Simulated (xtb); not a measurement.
# C3H8Cl2OSn (SMILES CC[O][Sn]([CH3])([Cl])[Cl]) at GFN2-xTB

Wanted: a geometry optimisation of C3H8Cl2OSn. 

The results are computed with xtb 6.7.1.

## 1. Starting point

C3H8Cl2OSn: 15 atoms, total charge 0, spin state singlet. As SMILES, `CC[O][Sn]([CH3])([Cl])[Cl]`. All atoms were displaced at random from a relaxed shape. The run starts from this shape.

Bond lengths: C1–C2 1.435 Å, C2–O3 1.533 Å, O3–Sn4 1.912 Å, Sn4–C5 2.136 Å, Sn4–Cl6 2.385 Å, Sn4–Cl7 2.218 Å, C1–H8 1.096 Å, C1–H9 1.189 Å, C1–H10 1.050 Å, C2–H11 1.051 Å, C2–H12 1.139 Å, C5–H13 1.153 Å, C5–H14 1.063 Å, C5–H15 0.950 Å. Some angles: C1–C2–O3 114.4°, C2–O3–Sn4 122.2°, O3–Sn4–C5 109.1°, O3–Sn4–Cl6 106.2°, O3–Sn4–Cl7 108.6°, C5–Sn4–Cl6 111.6°, C5–Sn4–Cl7 114.6°, Cl6–Sn4–Cl7 106.2°, C1–C2–H11 111.7°, C1–C2–H12 109.9°.

## 2. A geometry optimisation at GFN2-xTB

Input file .CHRG:

```
0
```

Input file .UHF:

```
0
```

Input file detailed.inp:

```
$opt
   engine=lbfgs
$end
```

Input file geom.xyz:

```xyz
15

C      1.076140    -0.827490     1.991000
C     -0.133350    -1.227410     1.331350
O     -0.809420    -0.116920     0.518540
Sn    -0.044970     0.578780    -1.089720
C     -1.582950     1.490040    -2.259580
Cl     1.601350     2.166120    -0.411320
Cl     1.052480    -1.052830    -2.116460
H      1.573850    -1.661080     2.500550
H      1.870410    -0.660760     1.122630
H      1.061970     0.006610     2.629280
H     -0.844720    -1.594850     2.012610
H      0.056550    -2.161150     0.708100
H     -2.158910     2.108570    -1.475420
H     -1.000840     2.101410    -2.904980
H     -2.209540     0.844540    -2.563600
```

On the command line:

```
$ xtb -o tight -I detailed.inp --parallel 1 -- geom.xyz > out.txt
```

Standard output:

```text
* xtb version 6.7.1
[...]
          :  # basis functions                  54          :
[...]
          :  # electrons                        44          :
[...]
          :  Hamiltonian                  GFN2-xTB          :
[...]
          :  net charge                          0          :
          :  unpaired electrons                  0          :
[...]
   *** convergence criteria satisfied after 18 iterations ***
[...]
   *** GEOMETRY OPTIMIZATION CONVERGED AFTER 39 CYCLES ***
[...]
   *** convergence criteria satisfied after 3 iterations ***
[...]
         ::                     SUMMARY                     ::
         :::::::::::::::::::::::::::::::::::::::::::::::::::::
         :: total energy             -25.835524818451 Eh    ::
         :: gradient norm              0.000163639049 Eh/a0 ::
         :: HOMO-LUMO gap              2.749782438670 eV    ::
         ::.................................................::
         :: SCC energy               -26.001597044460 Eh    ::
         :: -> isotropic ES            0.022133548589 Eh    ::
         :: -> anisotropic ES         -0.000418445589 Eh    ::
         :: -> anisotropic XC          0.006126966356 Eh    ::
         :: -> dispersion             -0.012146040170 Eh    ::
         :: repulsion energy           0.166072226009 Eh    ::
         :: add. restraining           0.000000000000 Eh    ::
         :: total charge               0.000000000000 e     ::
         :::::::::::::::::::::::::::::::::::::::::::::::::::::
[...]
        22        2.0000           -0.4154555             -11.3051 (HOMO)
        23                         -0.3144028              -8.5553 (LUMO)
[...]
     #   Z          covCN         q      C6AA      α(0)
     1   6 C        3.750    -0.114    22.745     6.802
     2   6 C        3.722     0.099    19.059     6.235
     3   8 O        1.616    -0.412    21.102     6.200
     4  50 Sn       3.300     0.445   330.689    34.152
     5   6 C        3.646    -0.136    23.500     6.967
     6  17 Cl       0.808    -0.173   104.462    15.635
     7  17 Cl       0.807    -0.183   104.800    15.660
     8   1 H        0.925     0.044     2.401     2.423
     9   1 H        0.925     0.046     2.366     2.406
    10   1 H        0.925     0.052     2.297     2.370
    11   1 H        0.924     0.047     2.353     2.399
    12   1 H        0.924     0.019     2.750     2.593
    13   1 H        0.926     0.100     1.788     2.091
    14   1 H        0.926     0.078     1.997     2.210
[...]
molecular dipole:
                 x           y           z       tot (Debye)
 q only:       -0.887       0.355      -0.363
   full:       -1.094       0.182      -0.221       2.873
molecular quadrupole (traceless):
[...]
          | TOTAL ENERGY              -25.835524818451 Eh   |
          | GRADIENT NORM               0.000163639049 Eh/α |
          | HOMO-LUMO GAP               2.749782438670 eV   |
           -------------------------------------------------
[...]
```

Standard error:

```text
normal termination of xtb
```

It also wrote xtbopt.xyz:

```text
15
 energy: -25.835524818451 gnorm: 0.000163639049 xtb: 6.7.1
C            1.15488929790330       -0.86673573266302        1.99842679622847
C           -0.15849008929944       -1.21897578522621        1.31900014984936
O           -0.67905997463661       -0.19127020750971        0.52848318261867
Sn           0.09870196040783        0.59688331430220       -1.16309506758230
C           -1.62782682577124        1.53991138251770       -2.15709507223724
Cl           1.77337939513312        2.10869324210987       -0.59027357019568
Cl           1.13999129670240       -1.13757052356960       -2.32515302565588
H            1.44695359475177       -1.66248865101139        2.67790771129955
H            1.93438430271230       -0.73576347011256        1.24767051638602
H            1.04786695817285        0.06140836066893        2.55338596994638
H           -0.93238152170981       -1.39759680540724        2.07570668074217
H           -0.03995823228357       -2.13992729613690        0.73458655738460
H           -2.35844221553884        1.75636901150027       -1.38742177190972
H           -1.27595225922912        2.44499998421356       -2.63658808834160
H           -2.01610869111829        0.83567270498216       -2.88270335178769
```

Run time: 0.55 s. Hardware: 1 thread of Intel Xeon at 2.70GHz, shared host.

Step by step:

```tsv
step	energy from the first frame kept (eV)
0	0.0000
2	-1.2781
4	-1.3547
6	-1.3626
8	-1.3651
10	-1.3659
12	-1.3661
14	-1.3663
16	-1.3667
18	-1.3669
20	-1.3672
22	-1.3674
24	-1.3677
26	-1.3679
28	-1.3680
30	-1.3682
32	-1.3683
34	-1.3685
36	-1.3686
38	-1.3687
40	-1.3687
```

After the run. Bond lengths: C1–C2 1.520 Å, C2–O3 1.397 Å, O3–Sn4 2.022 Å, Sn4–C5 2.204 Å, Sn4–Cl6 2.328 Å, Sn4–Cl7 2.333 Å, C1–H8 1.086 Å, C1–H9 1.090 Å, C1–H10 1.087 Å, C2–H11 1.097 Å, C2–H12 1.097 Å, C5–H13 1.083 Å, C5–H14 1.083 Å, C5–H15 1.083 Å. Some angles: C1–C2–O3 113.9°, C2–O3–Sn4 128.1°, O3–Sn4–C5 104.1°, O3–Sn4–Cl6 108.9°, O3–Sn4–Cl7 107.4°, C5–Sn4–Cl6 113.4°, C5–Sn4–Cl7 116.3°, Cl6–Sn4–Cl7 106.5°, C1–C2–H11 109.8°, C1–C2–H12 109.8°.

## 3. Summary of results

At GFN2-xTB:

```
                      quantity          value
       total energy at the end   -25.83552 Eh
                 dipole moment         2.87 D
                   HOMO energy      -11.31 eV
                   LUMO energy       -8.56 eV
                 HOMO–LUMO gap        2.75 eV
             dispersion energy  -31.89 kJ/mol
mean polarisability (D4 model)    110.3 bohr³
```

At the final geometry: Bond lengths: C1–C2 1.520 Å, C2–O3 1.397 Å, O3–Sn4 2.022 Å, Sn4–C5 2.204 Å, Sn4–Cl6 2.328 Å, Sn4–Cl7 2.333 Å, C1–H8 1.086 Å, C1–H9 1.090 Å, C1–H10 1.087 Å, C2–H11 1.097 Å, C2–H12 1.097 Å, C5–H13 1.083 Å, C5–H14 1.083 Å, C5–H15 1.083 Å. Some angles: C1–C2–O3 113.9°, C2–O3–Sn4 128.1°, O3–Sn4–C5 104.1°, O3–Sn4–Cl6 108.9°, O3–Sn4–Cl7 107.4°, C5–Sn4–Cl6 113.4°, C5–Sn4–Cl7 116.3°, Cl6–Sn4–Cl7 106.5°, C1–C2–H11 109.8°, C1–C2–H12 109.8°. Mulliken charges run from -0.41 on O3 to +0.44 on Sn4.
